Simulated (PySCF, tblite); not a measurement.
# C₄H₆F₃GeN: geometry, infrared bands and NMR shifts

Aim: predict the infrared bands and NMR shifts of C₄H₆F₃GeN (`C#CC[NH][GeH2][C](F)(F)F`).

The runs use tblite 0.8.0 and PySCF 2.14.0, with density-fitted response routines of our own; the level of theory stands in each step. All values are computed, except where a source is named. Atoms are numbered from 0 throughout.

### 1 The starting structure

15 atoms, charge 0, multiplicity 1; geometry from: force field or distance geometry start.

Bonds of the start (Å): C0–C1 1.22, C1–C2 1.45, C2–N3 1.45, N3–Ge4 1.88, Ge4–C5 1.94, C5–F6 1.38, C5–F7 1.38, C5–F8 1.37, C0–H9 1.06, C2–H10 1.09, C2–H11 1.14, N3–H12 1.07, Ge4–H13 1.57, Ge4–H14 1.53.

### 2 Relaxing the molecule with GFN2-xTB

The job: settings as JSON, then the geometry in Å.

```
{"job": {"kind": "relax", "xc": "GFN2-xTB", "basis": "xTB"}, "charge": 0, "multiplicity": 1}
C      2.737300    -0.781500    -0.839800
C      2.074200     0.189800    -0.528200
C      1.320300     1.363800    -0.117700
N      0.230400     0.879500     0.708100
Ge    -0.746400    -0.313300    -0.371200
C     -2.535500    -0.621500     0.306000
F     -3.218900    -1.337700    -0.662100
F     -2.523400    -1.346200     1.482600
F     -3.189200     0.568900     0.490100
H      3.313300    -1.629100    -1.106500
H      1.905600     2.156100     0.338800
H      0.819800     1.746500    -1.063100
H      0.641400     0.351500     1.539300
H     -0.849100     0.413000    -1.760000
H      0.015900    -1.631800    -0.449400
```

Launch:

```console
> OMP_NUM_THREADS=1 python probes_run.py task.json out
```

One launch serves the whole session: the jobs run in the order shown.

Log:

```text
step      E/eV     max force
  0    -831.94232    2.338
  1    -832.09196    4.919
  2    -832.15016    2.968
  3    -832.28368    1.066
  4    -832.32601    0.632
  5    -832.36385    0.533
  6    -832.38709    0.623
  7    -832.43163    0.551
  8    -832.47037    0.571
  9    -832.49543    0.456
 10    -832.50744    0.367
 11    -832.51892    0.322
 12    -832.53099    0.227
 13    -832.54056    0.233
 14    -832.54738    0.214
 15    -832.55292    0.193
 16    -832.55883    0.214
 17    -832.56544    0.243
 18    -832.57111    0.176
 19    -832.57535    0.148
 20    -832.57916    0.157
 21    -832.58352    0.200
 22    -832.58861    0.231
 23    -832.59357    0.170
 24    -832.59786    0.166
 25    -832.60215    0.218
 26    -832.60736    0.240
 27    -832.61264    0.232
 28    -832.61660    0.148
 29    -832.61928    0.124
 30    -832.62127    0.136
 31    -832.62321    0.120
 32    -832.62542    0.108
 33    -832.62750    0.101
 34    -832.62923    0.120
 35    -832.63065    0.106
 36    -832.63170    0.103
 37    -832.63254    0.078
 38    -832.63351    0.109
 39    -832.63441    0.127
 40    -832.63537    0.132
 41    -832.63626    0.075
 42    -832.63715    0.156
 43    -832.63814    0.113
 44    -832.63921    0.093
 45    -832.64001    0.105
 46    -832.64105    0.119
 47    -832.64224    0.112
 48    -832.64370    0.116
 49    -832.64537    0.099
 50    -832.64708    0.114
 51    -832.64869    0.118
 52    -832.65035    0.143
 53    -832.65186    0.111
 54    -832.65289    0.071
 55    -832.65364    0.086
 56    -832.65432    0.066
 57    -832.65491    0.076
 58    -832.65550    0.078
 59    -832.65629    0.080
 60    -832.65738    0.128
 61    -832.65922    0.176
 62    -832.66122    0.158
 63    -832.66266    0.080
 64    -832.66328    0.057
 65    -832.66373    0.075
 66    -832.66440    0.083
 67    -832.66523    0.075
 68    -832.66625    0.096
 69    -832.66730    0.105
 70    -832.66829    0.076
 71    -832.66912    0.087
 72    -832.66973    0.068
 73    -832.67030    0.070
 74    -832.67105    0.059
 75    -832.67174    0.075
 76    -832.67294    0.105
 77    -832.67455    0.132
 78    -832.67608    0.110
 79    -832.67724    0.075
 80    -832.67783    0.056
 81    -832.67816    0.049
 82    -832.67856    0.053
 83    -832.67914    0.067
 84    -832.67985    0.071
 85    -832.68042    0.098
 86    -832.68087    0.058
 87    -832.68120    0.048
 88    -832.68157    0.048
 89    -832.68188    0.049
 90    -832.68218    0.044
 91    -832.68241    0.052
 92    -832.68264    0.043
 93    -832.68282    0.029
 94    -832.68294    0.027
 95    -832.68302    0.024
 96    -832.68309    0.019
 97    -832.68313    0.013
 98    -832.68316    0.011
 99    -832.68317    0.011
100    -832.68319    0.011
101    -832.68322    0.012
102    -832.68325    0.011
103    -832.68328    0.014
104    -832.68330    0.012
105    -832.68333    0.013
106    -832.68338    0.017
107    -832.68345    0.024
108    -832.68352    0.033
109    -832.68359    0.022
110    -832.68365    0.024
111    -832.68371    0.026
112    -832.68381    0.047
113    -832.68395    0.063
114    -832.68409    0.053
115    -832.68419    0.022
116    -832.68426    0.016
117    -832.68432    0.030
118    -832.68440    0.044
119    -832.68450    0.048
120    -832.68461    0.033
121    -832.68469    0.021
122    -832.68474    0.019
123    -832.68478    0.027
124    -832.68485    0.034
125    -832.68497    0.033
126    -832.68515    0.038
127    -832.68535    0.030
128    -832.68549    0.022
129    -832.68556    0.014
130    -832.68559    0.009
```

The steps of the relaxation: (not every step is listed)

| step | energy from step 0 (eV) | largest force (eV/Å) |
| --- | --- | --- |
| 0 | 0.0000 | 2.3377 |
| 1 | -0.1496 | 4.9187 |
| 2 | -0.2078 | 2.9682 |
| 3 | -0.3414 | 1.0664 |
| 4 | -0.3837 | 0.6319 |
| 5 | -0.4215 | 0.5333 |
| 6 | -0.4448 | 0.6230 |
| 7 | -0.4893 | 0.5509 |
| 8 | -0.5281 | 0.5712 |
| 19 | -0.6330 | 0.1475 |
| 30 | -0.6789 | 0.1360 |
| 41 | -0.6939 | 0.0747 |
| 52 | -0.7080 | 0.1426 |
| 63 | -0.7203 | 0.0801 |
| 74 | -0.7287 | 0.0587 |
| 85 | -0.7381 | 0.0982 |
| 96 | -0.7408 | 0.0187 |
| 107 | -0.7411 | 0.0236 |
| 118 | -0.7421 | 0.0444 |
| 125 | -0.7427 | 0.0334 |
| 126 | -0.7428 | 0.0382 |
| 127 | -0.7430 | 0.0303 |
| 128 | -0.7432 | 0.0218 |
| 129 | -0.7432 | 0.0140 |
| 130 | -0.7433 | 0.0091 |

Distances of close pairs at the start and the end, largest changes first:

| bond | before (Å) | after (Å) | change (Å) |
| --- | --- | --- | --- |
| N3–Ge4 | 1.882 | 1.806 | -0.076 |
| Ge4–H13 | 1.571 | 1.500 | -0.071 |
| Ge4–C5 | 1.938 | 2.007 | +0.069 |
| N3–H12 | 1.067 | 1.014 | -0.053 |
| C2–H11 | 1.136 | 1.095 | -0.041 |
| C5–F6 | 1.385 | 1.345 | -0.040 |
| C5–F7 | 1.382 | 1.348 | -0.033 |
| C5–F8 | 1.370 | 1.343 | -0.027 |

The final coordinates are the input of the step that follows.

### 3 Vibrational analysis with GFN2-xTB

The job: settings as JSON, then the geometry in Å.

```
{"job": {"kind": "ir", "xc": "GFN2-xTB", "basis": "xTB"}, "charge": 0, "multiplicity": 1}
C      3.253582    -0.674695    -0.502552
C      2.445955     0.202260    -0.394417
C      1.400341     1.194663    -0.218516
N      0.151584     0.627728     0.289357
Ge    -1.011081    -0.261884    -0.768515
C     -2.553562    -0.588241     0.473475
F     -3.372157    -1.563218     0.039239
F     -2.141465    -0.960912     1.702143
F     -3.318834     0.501521     0.648204
H      3.984981    -1.419654    -0.609259
H      1.748108     1.967573     0.476710
H      1.187632     1.666272    -1.183438
H      0.288555     0.234926     1.213749
H     -1.444725     0.685550    -1.847240
H     -0.623328    -1.603899    -1.352163
```

Log:

```text
mode    cm-1     km/mol
  1      18.3      0.03
  2      31.8      0.96
  3      49.3      0.66
  4      77.8      1.51
  5     169.0      1.71
  6     189.8      0.34
  7     201.0      0.26
  8     238.7      1.68
  9     291.1     10.32
 10     307.9     38.18
 11     431.8     59.32
 12     458.1      9.46
 13     481.2     49.35
 14     495.4      1.61
 15     520.0    104.40
 16     577.1      1.43
 17     623.0    195.39
 18     641.2     10.07
 19     645.6     44.80
 20     672.9     63.58
 21     701.1     52.73
 22     810.4    139.88
 23     957.5     18.94
 24     964.0      2.50
 25    1018.6    222.11
 26    1032.9    221.99
 27    1079.5    137.75
 28    1113.3     88.68
 29    1155.3     14.90
 30    1278.5      6.79
 31    1330.8     35.17
 32    1432.8      3.90
 33    1888.0    281.29
 34    2015.4    332.45
 35    2284.3      4.20
 36    2915.0     31.11
 37    2933.1     27.50
 38    3369.9      1.89
 39    3391.2      5.21
```

Hardware: 1 thread of Arm Neoverse N1, shared host.

Which atoms move in the most intense modes:

| cm⁻¹ | km/mol | atoms |
| --- | --- | --- |
| 520 | 104.4 | N3 45 %, H12 33 % |
| 623 | 195.4 | H9 22 %, H14 21 %, N3 15 %, H12 13 % |
| 810 | 139.9 | H13 55 %, H14 42 % |
| 1019 | 222.1 | C5 70 %, F7 21 % |
| 1033 | 222.0 | C5 70 %, F8 16 %, F6 12 % |
| 1080 | 137.8 | C2 40 %, N3 39 % |
| 1888 | 281.3 | H14 96 % |
| 2015 | 332.4 | H13 96 % |

### 4 NMR shieldings: PBE0/pcSseg-1

The job, as its differences from that of step 3:

```diff
@@ -1,2 +1,2 @@
-{"job": {"kind": "ir", "xc": "GFN2-xTB", "basis": "xTB"}, "charge": 0, "multiplicity": 1}
+{"job": {"kind": "nmr", "xc": "PBE0", "basis": "pcSseg-1"}, "charge": 0, "multiplicity": 1}
 C      3.253582    -0.674695    -0.502552
```

Level: GIAO PBE0/pcSseg-1 NMR shielding, non-relativistic, gas phase.

Log:

```text
coarse grid: 63992 points
cycle   1  E = -2585.9965173702  dE =  6.202e-01  |g| = 1.234e+00  |ddm| = 3.736e+00
cycle   2  E = -2585.8265805215  dE =  1.699e-01  |g| = 1.600e+00  |ddm| = 1.505e+00
cycle   3  E = -2586.1795007913  dE = -3.529e-01  |g| = 1.699e-01  |ddm| = 8.856e-01
cycle   4  E = -2586.1836958821  dE = -4.195e-03  |g| = 6.268e-02  |ddm| = 1.337e-01
cycle   5  E = -2586.1842179733  dE = -5.221e-04  |g| = 1.213e-02  |ddm| = 4.771e-02
cycle   6  E = -2586.1842424844  dE = -2.451e-05  |g| = 4.816e-03  |ddm| = 1.317e-02
cycle   7  E = -2586.1842466411  dE = -4.157e-06  |g| = 1.092e-03  |ddm| = 4.494e-03
final grid: 135912 points
cycle   8  E = -2586.1841767081  dE =  4.939e-07  |g| = 1.876e-03  |ddm| = 2.690e-03
cycle   9  E = -2586.1841740752  dE =  2.633e-06  |g| = 3.792e-03  |ddm| = 3.799e-03
cycle  10  E = -2586.1841774816  dE = -3.406e-06  |g| = 3.582e-04  |ddm| = 2.592e-03
cycle  11  E = -2586.1841775074  dE = -2.574e-08  |g| = 4.413e-05  |ddm| = 2.572e-04
cycle  12  E = -2586.1841775078  dE = -3.965e-10  |g| = 1.002e-05  |ddm| = 4.476e-05
converged SCF energy = -2586.1841775078

GIAO shielding tensors (ppm)
atom      isotropic    diamagn.    paramagn.     s11        s22        s33       span
  0 C      107.647     255.696    -148.049     39.511     44.406    239.024    199.513
  1 C       98.362     267.226    -168.864     -7.609      4.856    297.840    305.449
  2 C      149.029     239.492     -90.463    125.853    147.146    174.087     48.233
  3 N      238.436     327.453     -89.018    206.729    222.195    286.383     79.653
  4 Ge    1416.835    2755.898   -1339.063   1307.458   1408.844   1534.203    226.744
  5 C       48.134     252.012    -203.879     43.167     45.078     56.156     12.989
  6 F      240.319     471.747    -231.428    141.060    249.717    330.181    189.120
  7 F      244.742     477.026    -232.284    145.908    252.794    335.523    189.615
  8 F      238.506     473.312    -234.805    143.480    240.880    331.159    187.679
  9 H       29.846      33.334      -3.488     24.893     25.149     39.497     14.604
 10 H       27.676      25.873       1.803     21.222     27.239     34.568     13.347
 11 H       28.281      27.364       0.917     23.110     28.245     33.489     10.378
 12 H       31.135      35.309      -4.174     20.890     31.825     40.691     19.801
 13 H       27.073      28.777      -1.703     21.029     21.974     38.217     17.188
 14 H       26.362      29.019      -2.657     19.452     22.213     37.421     17.969
```

Wall time 83 s (1 thread of Arm Neoverse N1, shared host); peak memory 1 GiB.

The references, computed at this level on geometries of the same kind, shield at (ppm): ¹H TMS 31.72, ¹³C TMS 186.9, ¹⁹F CFCl3 170.9, ¹⁵N NH3 267.7, ⁷³Ge GeMe4 1331. Their shielding less the atom's gives the shift. The references are single molecules in the gas phase, so shifts against H2O, NH3, PH3, H3PO4 or CFCl3 are not on the usual liquid scales and can be off by tens of ppm. Atoms listed in one row are averaged.

| atoms | environment | σ (ppm) | δ (ppm) |
| --- | --- | --- | --- |
| C5 | CF3 carbon | 48.1 | 138.8 |
| C1 | alkyne carbon | 98.4 | 88.6 |
| C0 | terminal alkyne carbon | 107.6 | 79.3 |
| C2 | propargylic sp3 CH2 bonded to N | 149.0 | 37.9 |
| H13, H14 | hydrogen on a germanium bonded to C, N | 26.72 | 5.00 |
| H10, H11 | hydrogen on a propargylic sp3 CH2 bonded to N | 27.98 | 3.74 |
| H9 | hydrogen on a terminal alkyne carbon | 29.85 | 1.87 |
| H12 | hydrogen on a nitrogen bonded to C, Ge | 31.14 | 0.58 |
| N3 | nitrogen bonded to C, Ge, H | 238.4 | 29.3 |
| Ge4 | germanium bonded to C, N, 2 H | 1417 | -86 |
| F6, F7, F8 | fluorine of a CF3 group | 241.2 | -70.2 |

Charges from the same density, by scheme (e):

| atoms | Mulliken | IAO | Hirshfeld | ESP fit |
| --- | --- | --- | --- | --- |
| C0 | -0.33 | -0.24 | -0.12 | -0.45 |
| C1 | 0.10 | -0.05 | -0.05 | 0.02 |
| C2 | 0.06 | -0.16 | -0.01 | 0.03 |
| N3 | -0.73 | -0.63 | -0.24 | -0.69 |
| Ge4 | 0.63 | 0.75 | 0.37 | 0.40 |
| C5 | 0.53 | 0.58 | 0.17 | 0.22 |
| F6, F7, F8 | -0.27 | -0.28 | -0.11 | -0.13 |

Mayer bond orders: C0–C1 2.60, C1–C2 1.02, C2–N3 1.00, N3–Ge4 0.91, Ge4–C5 0.80, C5–F6 0.96, C5–F7 0.95, C5–F8 0.97.

The fields below are evaluated on a grid from the run's orbitals.

Frontier orbitals at PBE0/pcSseg-1, with the share of their density that lies nearest to each atom:

| orbital | energy (eV) | lies on |
| --- | --- | --- |
| HOMO | -7.36 | N3 59 %; C0, C1 about 8 % each; H12, H14 about 7 % each |
| LUMO | 0.13 | Ge4 15 %; H13, H14 about 11 % each; N3 10 % |

ELF in a plane through or near 8 of the atoms.

Values, 10 rows by 14 columns:
```
0.00 0.00 0.00 0.00 0.00 0.00 0.00 0.00 0.00 0.00 0.00 0.00 0.00 0.00
0.00 0.00 0.00 0.00 0.00 0.00 0.00 0.00 0.00 0.00 0.00 0.00 0.00 0.00
0.00 0.00 0.00 0.00 0.55 0.71 0.01 0.12 0.00 0.00 0.04 0.00 0.00 0.00
0.00 0.00 0.00 0.01 0.49 0.88 0.26 0.88 0.24 0.18 0.76 0.34 0.01 0.00
0.00 0.00 0.16 0.56 0.72 0.35 0.86 0.80 0.24 0.24 0.71 0.75 0.05 0.00
0.00 0.01 0.38 0.85 0.40 0.54 0.44 0.55 0.18 0.88 0.26 0.12 0.01 0.00
0.00 0.01 0.63 0.40 0.66 0.45 0.02 0.29 0.32 0.18 0.78 0.85 0.17 0.00
0.00 0.01 0.97 0.98 0.47 0.17 0.01 0.66 0.38 0.01 0.56 0.35 0.02 0.00
0.00 0.00 0.22 0.38 0.03 0.00 0.00 0.06 0.06 0.00 0.00 0.00 0.00 0.00
0.00 0.00 0.00 0.00 0.00 0.00 0.00 0.00 0.00 0.00 0.00 0.00 0.00 0.00
```
The map spans 12.8 Å across and 8.9 Å up, centred on the molecule. Atoms in the plane (x, y in Å): C0 (-3.2, -1.1), C1 (-2.5, -0.1), C2 (-1.5, 1.0), N3 (-0.2, 0.7), C5 (2.7, -0.2), F6 (3.5, -1.2), F8 (3.3, 0.9), H9 (-3.8, -1.9).

log10 of the density (e/Å³) in the same plane.

Ten even steps from '0' (-4.0) to '9' (1.5):
```
0000000000000000000000000000
0000000000000000000000000000
0000000011111000000000000000
0000001233332211000000000000
0000001345543332211233210000
0000012356655444323455421000
0000123456766655434676542000
0001234467877776545788643000
0012345677877876656788653000
0012346787767776667777542000
0023456798656666767976543100
0023467877655566667778754100
0023567876544455555689764200
0024577765433445544578753100
0023566654333344433456542000
0013455443222233332344321000
0001333332111222221122100000
0000111110000011100000000000
0000000000000000000000000000
0000000000000000000000000000
```
The map spans 12.8 Å across and 8.9 Å up, centred on the molecule. Atoms in the plane (x, y in Å): C0 (-3.2, -1.1), C1 (-2.5, -0.1), C2 (-1.5, 1.0), N3 (-0.2, 0.7), C5 (2.7, -0.2), F6 (3.5, -1.2), F8 (3.3, 0.9), H9 (-3.8, -1.9).

On the surface of density 0.002 e/bohr³ the electrostatic potential runs from -0.72 V near N3 to 1.60 V near H12.

### 5 Summary of results

```
                                                                 quantity                        value
                                strongest single infrared mode (GFN2-xTB)        2015 cm⁻¹, 332 km/mol
                                             zero-point energy (GFN2-xTB)                55.5 kcal/mol
                                   ¹³C shifts against TMS (PBE0/pcSseg-1)  138.8, 88.6, 79.3, 37.9 ppm
   ¹H shifts against TMS (PBE0/pcSseg-1, means over atoms taken as alike)   5.00, 3.74, 1.87, 0.58 ppm
                                   ¹⁵N shifts against NH3 (PBE0/pcSseg-1)                     29.3 ppm
                                ⁷³Ge shifts against GeMe4 (PBE0/pcSseg-1)                      -86 ppm
¹⁹F shifts against CFCl3 (PBE0/pcSseg-1, means over atoms taken as alike)                    -70.2 ppm
                                    surface potential, least and greatest           -0.72 V and 1.60 V
```

What this shows: The optimisation took 130 steps and gained 0.743 eV; among the close pairs (by a distance rule), N3–Ge4 changed most, from 1.882 to 1.806 Å. No mode is imaginary among the 39: a minimum at this level. The strongest single mode, at 2015 cm⁻¹, moves mainly H13. Unscaled tight-binding wavenumbers are off by several per cent, some by more. Its intensities can rank the bands wrongly. At PBE0/pcSseg-1: The largest span, 305 ppm, is at C1, where the paramagnetic term is -169 ppm. Spin-orbit coupling is left out, which matters for shieldings and couplings at and beside the heavy atoms.
